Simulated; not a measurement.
# MnW2: a trial structure relaxed, part 3 of 3

Where does MnW2 go from the start given, Cu2Sb type (P4/nmm, No. 129)?

DFT PBE, scalar-relativistic, plane waves, PAW. Earlier steps stand in the parts before.

## Step 5: Relaxing cell and atoms

input.yaml reads:

```yaml
crystal:
  lattice:
    - [3.6571735992, 0.0, 0.0]
    - [0.0, 3.6571735992, 0.0]
    - [0.0, 0.0, 6.7109745492]
  atoms:
    - { symbol: Mn, position: [0.0, 0.5, 0.7138899837] }
    - { symbol: Mn, position: [0.5, 0.0, 0.2861100163] }
    - { symbol: W, position: [0.0, 0.0, 0.0] }
    - { symbol: W, position: [0.5, 0.5, 0.0] }
    - { symbol: W, position: [0.0, 0.5, 0.363734471] }
    - { symbol: W, position: [0.5, 0.0, 0.636265529] }
basis:
  ecutwfc: 420
kpoints:
  mp_grid: { grid: [10, 10, 6] }
hamiltonian:
  xc: pbe
scf:
  occupations: { method: gaussian, width: 0.1 }
output:
  forces: true
  stress: true
  eigenvalues: true
relax:
  adjacent_minimum: "off"
  f_tol: 0.01
  max_steps: 80
  cell: { stress_tol: 0.05 }
```

On the command line:

```console
> dft run input.yaml --threads 1 --pin off --max-ram 2560MiB --backend cpu --events-out ev --progress --plain --runs-dir out
```

The log of the run:

```text
Warning: RAYON_NUM_THREADS=1 ignored (pool sized by the plan → 1); use --threads N
Engine: dft, aarch64-unknown-linux-gnu
Pseudopotentials: kind: paw
Pseudopotential: Mn, paw, valence charge 15, recommended cutoff 420 eV (normal), Mn.paw
Pseudopotential: W, paw, valence charge 14, recommended cutoff 420 eV (normal), W.paw
Functional definition: PBE
  parameter kappa = 0.804
  parameter beta = 0.06672455060314922
  exchange = pbe_x(kappa = kappa, mu = beta*pi^2/3)
  correlation = pbe_c(beta = beta)
Crystal: 6 atoms, lattice volume = 89.759 Å³
Basis set: ecut = 420 eV, 1783 PW (Γ), exchange–correlation on 50×50×90 points (8 copies of the dense FFT grid, shifted against one another)
Bands: 52, of which v1, the nominal top of the filled ones, is band 43 counted from 1 (42 counted from 0)
Symmetry: 16 space group operations
Space group: P4/nmm (ITA 129), of the structure as read, at distance tolerance 4.5e-5 Å
k-points: 84 of 600
Non-local potential: Mn, projectors of the file, l = 0: 3, l = 1: 2, l = 2: 3, l = 3: 1
Non-local potential: W, projectors of the file, l = 0: 3, l = 1: 2, l = 2: 2, l = 3: 1
PAW form: soft (Blöchl's): semilocal exchange-correlation on the pseudo side does not see the compensation charge
PAW one-centre angular grid: Mn, 590 points (default); XC on 64 Gauss nodes
PAW one-centre angular grid: W, 590 points (default); XC on 64 Gauss nodes
Initial density: superposition of atomic densities (neutral atoms: chi_scale 0, normalization atom), corrected by the library's trained network
Initial wavefunctions: pseudopotential atomic-orbital guess
Functional: x = pbe(κ = 0.804, μ = 0.2195149727645171), c = pbe(β = 0.06672455060314922)
SCF iter   1: F=—  HF=-49333.989430 eV  |F-HF|=—  |Δ(HF+E_count)|=         —  Δρ=7.59e-3  dr2=8.38e-2  ethr=1.77e-3  ⟨swp⟩=4.2  Hψ=14293  notcnv=0
preconditioner: auto → Kerker (q_TF=auto, 2.709 Å⁻¹)  [metal: Δε(μ)=0.014 eV  Ē_g=4.190 eV  σ=0.100 eV  W_gap=0.08  n_scr=36 (ndim 8)  ℏωp=24.2 eV  f_vac=0.000  D(μ)=5.48/eV (n_scr^D=54)]
SCF iter   2: F=—  HF=-49333.984570 eV  |F-HF|=—  |Δ(HF+E_count)|=   4.86e-3  Δρ=3.96e-3  dr2=2.84e-2  ethr=9.74e-5  ⟨swp⟩=1.0  Hψ=5043  notcnv=0  defer=1
SCF iter   3: F=—  HF=-49333.982150 eV  |F-HF|=—  |Δ(HF+E_count)|=   2.42e-3  Δρ=7.36e-4  dr2=6.03e-4  ethr=3.31e-5  ⟨swp⟩=1.9  Hψ=4541  notcnv=0  defer=1
SCF iter   4: F=—  HF=-49333.982095 eV  |F-HF|=—  |Δ(HF+E_count)|=   5.53e-5  Δρ=2.30e-4  dr2=1.09e-4  ethr=7.01e-7  ⟨swp⟩=2.2  Hψ=5829  notcnv=0  defer=1
SCF iter   5: F=—  HF=-49333.982076 eV  |F-HF|=—  |Δ(HF+E_count)|=   1.88e-5  Δρ=5.26e-5  dr2=3.40e-6  ethr=1.27e-7  ⟨swp⟩=2.0  Hψ=5487  notcnv=0  defer=1
SCF iter   6: F=—  HF=-49333.982063 eV  |F-HF|=—  |Δ(HF+E_count)|=   1.28e-5  Δρ=3.49e-5  dr2=1.09e-6  ethr=3.96e-9  ⟨swp⟩=2.0  Hψ=7258  notcnv=0  defer=1
SCF iter   7: F=—  HF=-49333.982063 eV  |F-HF|=—  |Δ(HF+E_count)|=   6.70e-8  Δρ=1.21e-5  dr2=1.37e-7  ethr=1.27e-9  ⟨swp⟩=2.0  Hψ=5047  notcnv=0  defer=1
SCF iter   8: F=-49333.982063 eV  HF=-49333.982063 eV  |F-HF|=6.23e-9  |Δ(HF+E_count)|=   6.88e-9  Δρ=2.78e-6  dr2=8.19e-9  ethr=1.16e-10  ⟨swp⟩=8.4  Hψ=14432  notcnv=0
SCF 1 converged in 8 iterations: F = -49333.982063 eV  dr2 = 8.19e-9
relax step   1: F+E_penalty+E_count = -49333.98206312 eV  Δ(F+E_penalty+E_count) = +0.000e0 eV  max|allowed force component| = 4.578e-2 eV/Å  Δτ_max = 0.0000 Å  P = +0.111 GPa  Ω = 89.759 Å³  (8 SCF iters, dr2 threshold 1.00e-7 eV, accepted)
Crystal: 6 atoms, lattice volume = 89.924 Å³
Basis set: ecut = 420 eV, 1767 PW (Γ), exchange–correlation on 50×50×90 points (8 copies of the dense FFT grid, shifted against one another)
Initial density: handed on by an earlier stage of this run
Initial wavefunctions: those handed on with the density
iter 1 solved again at ethr=4.03e-6 eV; its pass at ethr=3.10e-3 eV (dr2=3.47e-3 eV) is discarded
SCF iter   1: F=—  HF=-49333.981193 eV  |F-HF|=—  |Δ(HF+E_count)|=         —  Δρ=1.45e-3  dr2=3.64e-3  ethr=4.03e-6  ⟨swp⟩=2.1  Hψ=19122  notcnv=0
preconditioner: auto → Kerker (q_TF=auto, 2.708 Å⁻¹)  [metal: Δε(μ)=0.008 eV  Ē_g=4.185 eV  σ=0.100 eV  W_gap=0.05  n_scr=36 (ndim 8)  ℏωp=24.1 eV  f_vac=0.000  D(μ)=5.43/eV (n_scr^D=54)]
SCF iter   2: F=—  HF=-49333.980913 eV  |F-HF|=—  |Δ(HF+E_count)|=   2.81e-4  Δρ=7.98e-4  dr2=9.98e-4  ethr=4.03e-6  ⟨swp⟩=1.0  Hψ=4368  notcnv=0
SCF iter   3: F=—  HF=-49333.980801 eV  |F-HF|=—  |Δ(HF+E_count)|=   1.11e-4  Δρ=1.15e-4  dr2=1.72e-5  ethr=1.16e-6  ⟨swp⟩=1.7  Hψ=4731  notcnv=0
SCF iter   4: F=—  HF=-49333.980786 eV  |F-HF|=—  |Δ(HF+E_count)|=   1.54e-5  Δρ=3.87e-5  dr2=9.79e-7  ethr=2.00e-8  ⟨swp⟩=2.2  Hψ=5813  notcnv=0
iter 5 did not close the SCF: its close was put off for the readings that it lacked (scf_convergence_deferred on its scf_iter line)
SCF iter   5: F=-49333.980786 eV  HF=-49333.980786 eV  |F-HF|=2.58e-8  |Δ(HF+E_count)|=   1.52e-7  Δρ=1.14e-5  dr2=6.62e-8  ethr=1.14e-9  ⟨swp⟩=2.1  Hψ=7559  notcnv=0
SCF iter   6: F=-49333.980786 eV  HF=-49333.980786 eV  |F-HF|=2.22e-9  |Δ(HF+E_count)|=   9.96e-9  Δρ=1.89e-6  dr2=3.45e-9  ethr=7.70e-11  ⟨swp⟩=2.4  Hψ=14294  notcnv=0
SCF 2 converged in 6 iterations: F = -49333.980786 eV  dr2 = 3.45e-9
relax step   2: F+E_penalty+E_count = -49333.98078588 eV  Δ(F+E_penalty+E_count) = +1.277e-3 eV  max|allowed force component| = 1.295e-1 eV/Å  Δτ_max = 0.0118 Å  P = -0.371 GPa  Ω = 89.924 Å³  energy of the carried Pulay correction = -6.566e-5 eV  (6 SCF iters, dr2 threshold 3.37e-7 eV, rejected (line search))
Crystal: 6 atoms, lattice volume = 89.799 Å³
iter 1 solved again at ethr=2.40e-6 eV; its pass at ethr=3.10e-3 eV (dr2=2.06e-3 eV) is discarded
SCF iter   1: F=—  HF=-49333.982576 eV  |F-HF|=—  |Δ(HF+E_count)|=         —  Δρ=1.03e-3  dr2=2.10e-3  ethr=2.40e-6  ⟨swp⟩=2.1  Hψ=18900  notcnv=0
preconditioner: auto → Kerker (q_TF=auto, 2.709 Å⁻¹)  [metal: Δε(μ)=0.004 eV  Ē_g=4.186 eV  σ=0.100 eV  W_gap=0.02  n_scr=36 (ndim 8)  ℏωp=24.2 eV  f_vac=0.000  D(μ)=5.48/eV (n_scr^D=54)]
SCF iter   2: F=—  HF=-49333.982425 eV  |F-HF|=—  |Δ(HF+E_count)|=   1.51e-4  Δρ=5.67e-4  dr2=5.85e-4  ethr=2.40e-6  ⟨swp⟩=1.0  Hψ=4368  notcnv=0
SCF iter   3: F=—  HF=-49333.982361 eV  |F-HF|=—  |Δ(HF+E_count)|=   6.38e-5  Δρ=8.07e-5  dr2=9.81e-6  ethr=6.80e-7  ⟨swp⟩=1.6  Hψ=4624  notcnv=0
SCF iter   4: F=—  HF=-49333.982340 eV  |F-HF|=—  |Δ(HF+E_count)|=   2.03e-5  Δρ=2.88e-5  dr2=7.04e-7  ethr=1.14e-8  ⟨swp⟩=2.2  Hψ=5808  notcnv=0
SCF iter   5: F=—  HF=-49333.982345 eV  |F-HF|=—  |Δ(HF+E_count)|=   4.38e-6  Δρ=8.63e-6  dr2=4.05e-8  ethr=8.18e-10  ⟨swp⟩=2.0  Hψ=7390  notcnv=0
SCF iter   6: F=—  HF=-49333.982345 eV  |F-HF|=—  |Δ(HF+E_count)|=   7.53e-9  Δρ=1.36e-6  dr2=2.10e-9  ethr=4.71e-11  ⟨swp⟩=2.0  Hψ=6011  notcnv=0
SCF iter   7: F=—  HF=-49333.982345 eV  |F-HF|=—  |Δ(HF+E_count)|=  1.96e-10  Δρ=5.04e-7  dr2=2.79e-10  ethr=2.44e-12  ⟨swp⟩=2.3  Hψ=6615  notcnv=0
SCF iter   8: F=-49333.982345 eV  HF=-49333.982345 eV  |F-HF|=1.46e-11  |Δ(HF+E_count)|=  2.91e-11  Δρ=1.13e-7  dr2=1.50e-11  ethr=1.00e-12  ⟨swp⟩=4.4  Hψ=15888  notcnv=0
SCF 3 converged in 8 iterations: F = -49333.982345 eV  dr2 = 1.50e-11
relax step   3: F+E_penalty+E_count = -49333.98234482 eV  Δ(F+E_penalty+E_count) = -2.817e-4 eV  max|allowed force component| = 7.696e-3 eV/Å  Δτ_max = 0.0035 Å  P = -0.015 GPa  Ω = 89.799 Å³  energy of the carried Pulay correction = -1.607e-5 eV  (8 SCF iters, accepted)
[... 11 lines left out ...]
relax step   4: F+E_penalty+E_count = -49333.98231784 eV  Δ(F+E_penalty+E_count) = +2.698e-5 eV  max|allowed force component| = 1.552e-3 eV/Å  Δτ_max = 0.0007 Å  P = -0.168 GPa  Ω = 89.848 Å³  energy of the carried Pulay correction = -3.533e-5 eV  (6 SCF iters, dr2 threshold 1.22e-8 eV, rejected (line search))
[... 11 lines left out ...]
relax step   5: F+E_penalty+E_count = -49333.98236282 eV  Δ(F+E_penalty+E_count) = -1.801e-5 eV  max|allowed force component| = 3.428e-3 eV/Å  Δτ_max = 0.0004 Å  P = -0.025 GPa  Ω = 89.800 Å³  energy of the carried Pulay correction = -1.637e-5 eV  (7 SCF iters, accepted)
[... 11 lines left out ...]
relax step   6: F+E_penalty+E_count = -49333.98237961 eV  Δ(F+E_penalty+E_count) = -1.679e-5 eV  max|allowed force component| = 2.924e-4 eV/Å  Δτ_max = 0.0005 Å  P = +0.000 GPa  Ω = 89.788 Å³  energy of the carried Pulay correction = -1.157e-5 eV  (6 SCF iters, dr2 threshold 6.93e-9 eV, accepted)
Initial wavefunctions: pseudopotential atomic-orbital guess (no wavefunctions were taken with the density)
iter 1 solved again at ethr=3.50e-8 eV; its pass at ethr=3.10e-3 eV (dr2=3.01e-5 eV) is discarded
SCF iter   1: F=—  HF=-49333.982395 eV  |F-HF|=—  |Δ(HF+E_count)|=         —  Δρ=4.58e-6  dr2=2.63e-9  ethr=3.50e-8  ⟨swp⟩=4.0  Hψ=27822  notcnv=0
eigensolver tolerance schedule: the retry pair's looser diagonalisation over-reported the residual by 11435.75 of it (diagonalisation noise at 0.15 of the residual, at the tolerance the schedule requests for it); recorded, not acted on — ethr = c·dr2/N_el stays at c = 1.0e-1
SCF iter   2: F=—  HF=-49333.982386 eV  |F-HF|=—  |Δ(HF+E_count)|=   9.19e-6  Δρ=2.41e-6  dr2=7.26e-10  ethr=3.06e-12  ⟨swp⟩=3.3  Hψ=10229  notcnv=0
SCF iter   3: F=—  HF=-49333.982386 eV  |F-HF|=—  |Δ(HF+E_count)|=  5.97e-10  Δρ=4.62e-7  dr2=7.07e-11  ethr=1.00e-12  ⟨swp⟩=2.8  Hψ=7773  notcnv=0
iter 4 did not close the SCF: its close was put off for the readings that it lacked (scf_convergence_deferred on its scf_iter line)
SCF iter   4: F=-49333.982386 eV  HF=-49333.982386 eV  |F-HF|=0.00e0  |Δ(HF+E_count)|=  2.18e-11  Δρ=1.36e-7  dr2=9.28e-12  ethr=1.00e-12  ⟨swp⟩=1.0  Hψ=4368  notcnv=0
iter 5 did not close the SCF: its close was put off for the readings that it lacked (scf_convergence_deferred on its scf_iter line)
SCF iter   5: F=-49333.982386 eV  HF=-49333.982386 eV  |F-HF|=2.18e-11  |Δ(HF+E_count)|=  7.28e-12  Δρ=5.93e-8  dr2=2.00e-12  ethr=1.00e-12  ⟨swp⟩=1.0  Hψ=4368  notcnv=0
iter 6 did not close the SCF: its close was put off for the readings that it lacked (scf_convergence_deferred on its scf_iter line)
SCF iter   6: F=-49333.982386 eV  HF=-49333.982386 eV  |F-HF|=0.00e0  |Δ(HF+E_count)|=  2.91e-11  Δρ=8.68e-9  dr2=7.30e-14  ethr=1.00e-12  ⟨swp⟩=1.0  Hψ=4368  notcnv=0
iter 7 did not close the SCF: its close was put off for the readings that it lacked (scf_convergence_deferred on its scf_iter line)
SCF iter   7: F=-49333.982386 eV  HF=-49333.982386 eV  |F-HF|=0.00e0  |Δ(HF+E_count)|=    0.00e0  Δρ=2.74e-9  dr2=6.93e-15  ethr=1.00e-12  ⟨swp⟩=1.0  Hψ=4368  notcnv=0
SCF iter   8: F=-49333.982386 eV  HF=-49333.982386 eV  |F-HF|=1.46e-11  |Δ(HF+E_count)|=  1.46e-11  Δρ=4.04e-10  dr2=3.06e-16  ethr=1.00e-12  ⟨swp⟩=2.0  Hψ=9275  notcnv=0
SCF 7 converged in 8 iterations: F = -49333.982386 eV  dr2 = 3.06e-16
relax step   7: F+E_penalty+E_count = -49333.98238565 eV  Δ(F+E_penalty+E_count) = -6.034e-6 eV  max|allowed force component| = 2.739e-4 eV/Å  Δτ_max = 0.0000 Å  P = +0.001 GPa  Ω = 89.788 Å³  stress off target by 1.99e-3 GPa  SCF on the basis re-selected at this cell (its energy is not comparable with the rows above)  (8 SCF iters)
basis re-selected at this cell: Δ(F+E_penalty+E_count) = -6.034e-6 eV, ΔP = +0.000 GPa vs the last step (what re-selecting the basis moved, of the pressure what is left beyond the Pulay correction that the steps carried, after the strain that the cell walked since its last selection, with what the two solves' SCF thresholds leave and, on support functions, any second-order correction that the steps lacked; it is no measure of the basis error at this ecutwfc). This SCF's stress stands 1.99e-3 GPa from its target on what of the cell is left free (relax.cell.stress_tol is 5.00e-2 GPa) and its largest allowed force component is 2.74e-4 eV/Å (relax.f_tol is 1.00e-2 eV/Å): within both
SCF converged after 8 iterations
Free energy (F): -49333.982386 eV
Harris-Foulkes:  -49333.982386 eV  (|F-HF|=1.46e-11)
Internal energy: -49333.954922 eV  (E = F + TS)
E sigma→0 (E₀):  -49333.968654 eV
Entropy (-TS):   -0.027464 eV (-4.577 meV/atom)
Fermi energy:    20.464560 eV
--- Per-component energies (eV) ---
  E_band       = -732.458077
  E_kinetic    = 2415.002510
  E_local      = -6290.570118  (includes V_loc(G=0)·N_el)
  E_nonlocal   = 479.438749
  E_hartree    = 2500.159391
  E_xc         = -1296.780404
  E_vxc        = -1248.682396  (∫ρ·V_xc dr)
  E_paw        = -36844.155715  (= ΣΔE_a)
  E_vpaw       = -1087.965355  (= ΣTr[D̂ρ^β])
  E_aug_tail   = -0.000252  (compensation charges beyond the density's cutoff)
  E_ewald      = -10297.049084
  E_smearing   = -0.027464  (= −TS)
  E_closure    = 0.000000  (closes the sum)
  Σ components = -49333.982386   (vs F -49333.982386, Δ=0.00e0)
--- Forces (eV/Å), atoms counted from 1 ---
  atom   1  Mn    -0.00000000     0.00000000     0.00027388
  atom   2  Mn     0.00000000     0.00000000    -0.00027388
  atom   3  W     -0.00000000     0.00000000     0.00000000
  atom   4  W      0.00000000    -0.00000000     0.00000000
  atom   5  W      0.00000000     0.00000000    -0.00022187
  atom   6  W     -0.00000000     0.00000000     0.00022187
  max |Σ_I F_I| component: 1.65e-18 eV/Å
--- Stress (GPa, compression-positive) ---
       -0.000044       0.000000      -0.000000
        0.000000      -0.000044      -0.000000
       -0.000000      -0.000000       0.001991
  P = ⅓ Tr σ = 0.0006 GPa (0.006 kbar)
--- Band table (eV; the first three rows and the last of 84) ---
  k-point 0: bands = ["-58.4078", "-58.4061", "-53.5383", "-53.5225", "-53.1863", "-52.9450", "-27.2317", "-27.2316", "-27.1755", "-27.1755", "-27.1714", "-27.1714", "-18.0518", "-18.0518", "-17.7950", "-17.7950", "-17.7757", "-17.7211", "-17.6976", "-17.6976", "-17.3627", "-17.1838", "-16.7420", "-16.7420", "11.6573", "14.3670", "14.4936", "15.7314", "15.7781", "16.0936", "17.0010", "17.0010", "17.6467", "18.0135", "18.0135", "18.0514", "18.4525", "18.5558", "19.0091", "19.6500", "20.1989", "20.1989", "20.7407", "21.1420", "21.1420", "21.5925", "22.7213", "23.0904", "23.3998", "23.4381", "23.8040", "23.8040"]
  k-point 1: bands = ["-58.4078", "-58.4061", "-53.5382", "-53.5227", "-53.1863", "-52.9450", "-27.2340", "-27.2294", "-27.1754", "-27.1754", "-27.1715", "-27.1715", "-18.0511", "-18.0511", "-17.7985", "-17.7985", "-17.7953", "-17.6947", "-17.6947", "-17.6887", "-17.3758", "-17.1838", "-16.7420", "-16.7420", "11.7815", "14.1616", "14.5487", "15.6756", "15.8138", "16.1120", "16.7944", "16.7944", "17.4712", "17.8984", "18.4009", "18.4009", "18.4290", "18.5972", "19.0718", "19.6457", "20.0985", "20.0985", "20.8509", "21.3397", "21.3397", "21.7004", "22.7294", "22.8383", "22.8383", "23.4302", "23.4591", "23.4819"]
  k-point 2: bands = ["-58.4076", "-58.4063", "-53.5380", "-53.5230", "-53.1862", "-52.9450", "-27.2357", "-27.2277", "-27.1750", "-27.1750", "-27.1719", "-27.1719", "-18.0497", "-18.0497", "-17.8159", "-17.8052", "-17.8052", "-17.6894", "-17.6894", "-17.6373", "-17.4072", "-17.1838", "-16.7420", "-16.7420", "12.1221", "13.6315", "14.6620", "15.5819", "16.0393", "16.1516", "16.5409", "16.5409", "17.0779", "17.6981", "18.1832", "18.7411", "18.7781", "19.1527", "19.1527", "19.9934", "19.9934", "20.1893", "20.9695", "21.6008", "21.6008", "21.7127", "21.7127", "21.8819", "22.7447", "23.4140", "23.6048", "23.9213"]
  k-point 83: bands = ["-58.4060", "-58.4060", "-53.5288", "-53.5288", "-53.0646", "-53.0646", "-27.2323", "-27.2323", "-27.1848", "-27.1848", "-27.1775", "-27.1775", "-18.2719", "-18.2719", "-17.8829", "-17.8829", "-17.7131", "-17.7131", "-17.6322", "-17.6322", "-17.3292", "-17.3292", "-16.6045", "-16.6045", "15.0073", "15.0073", "15.6868", "15.6868", "16.8614", "16.8614", "18.0782", "18.0782", "18.1899", "18.1899", "18.4895", "18.4895", "19.6588", "19.6588", "20.0357", "20.0357", "20.1055", "20.1055", "20.1898", "20.1898", "20.3487", "20.3487", "20.8373", "20.8373", "22.1090", "22.1090", "22.9970", "22.9970"]
--- Relaxed structure (6 steps of the walk, 4 accepted, 1 SCFs on fresh bases) ---
  F+E_penalty+E_count = -49333.98238565 eV   max|allowed force component| = 2.739e-4 eV/Å   (the final SCF, on the basis selected at the relaxed cell)
  cell:  # Å, volume = 89.7879 Å³
    - [3.6545272628858076, -4.915984467697243e-35, -1.130682428527968e-34]
    - [-6.88237825477614e-35, 3.6545272628858076, -1.843494175386466e-35]
    - [-1.53356630472422e-34, -3.3828425577947104e-35, 6.722879839016608]
  atoms:
    - { symbol: Mn, position: [2.1029568543731842e-35, 0.5, 0.7138585622718934] }
    - { symbol: Mn, position: [0.5, 2.5713722773880293e-37, 0.2861414377281066] }
    - { symbol: W, position: [-3.986055483203544e-35, -5.657019010253677e-37, 4.663460033539145e-35] }
    - { symbol: W, position: [0.5, 0.5, -7.892009287527784e-35] }
    - { symbol: W, position: [1.7738150421981855e-35, 0.5, 0.36418618001611597] }
    - { symbol: W, position: [0.5, 1.5428233664328222e-37, 0.6358138199838841] }
```

Wall time 3.1 min (1 thread of Arm Neoverse V1, shared host); peak memory 0.56 GiB.

The steps of the relaxation:

| step | E - E(step 1) (eV/cell) | largest force component (eV/Å) | pressure (GPa) | volume (Å³) |
| --- | --- | --- | --- | --- |
| 1 | 0.0000 | 0.0458 | 0.11 | 89.76 |
| 2 | 0.0013 | 0.1295 | -0.37 | 89.92 |
| 3 | -0.0003 | 0.0077 | -0.02 | 89.80 |
| 4 | -0.0003 | 0.0016 | -0.17 | 89.85 |
| 5 | -0.0003 | 0.0034 | -0.02 | 89.80 |
| 6 | -0.0003 | 0.0003 | 0.00 | 89.79 |
| 7 | -0.0003 | 0.0003 | 0.00 | 89.79 |

Step 1 is the start. Step 7 repeats the geometry before it on a plane-wave basis chosen anew for that cell, so its energy need not be comparable with the rows above. Steps 2, 4 were tried and not accepted.

|  | before | after | change |
| --- | --- | --- | --- |
| a (Å) | 3.657 | 3.655 | -0.1 % |
| b (Å) | 3.657 | 3.655 | -0.1 % |
| c (Å) | 6.711 | 6.723 | +0.2 % |
| volume (Å³/atom) | 14.96 | 14.96 | 0.0 % |
| shortest distance (Å) | 2.350 | 2.351 | 0.0 % |
| space group (0.01 Å) | P4/nmm | P4/nmm | same |

Forces and stress were held to the start's 16 operations: a distortion of lower symmetry was not tested.

## Step 6: Results

The summary covers parts 1 to 3. Changes of volume or cell count from the first structure of part 1.

Formation energies count from the elements, computed with the same settings in runs not shown here.

| quantity | value |
| --- | --- |
| cell | a = 3.655 Å, b = 3.655 Å, c = 6.723 Å, α = 90.00°, β = 90.00°, γ = 90.00° |
| space group | P4/nmm (No. 129) |
| volume | 14.96 Å³/atom |
| gap on the mesh | none (metal) |
| formation energy from the elements | +0.508 eV/atom |

The space group stayed P4/nmm, and from the first guess the volume went from 13.89 to 14.96 Å³/atom. The formation energy of +0.51 eV/atom is positive, so the elements lie lower than this structure; another structure of the compound can lie lower. Spin-orbit coupling is left out for W. Some metallic runs here have no spin polarisation while others do, so their energies compare only roughly.
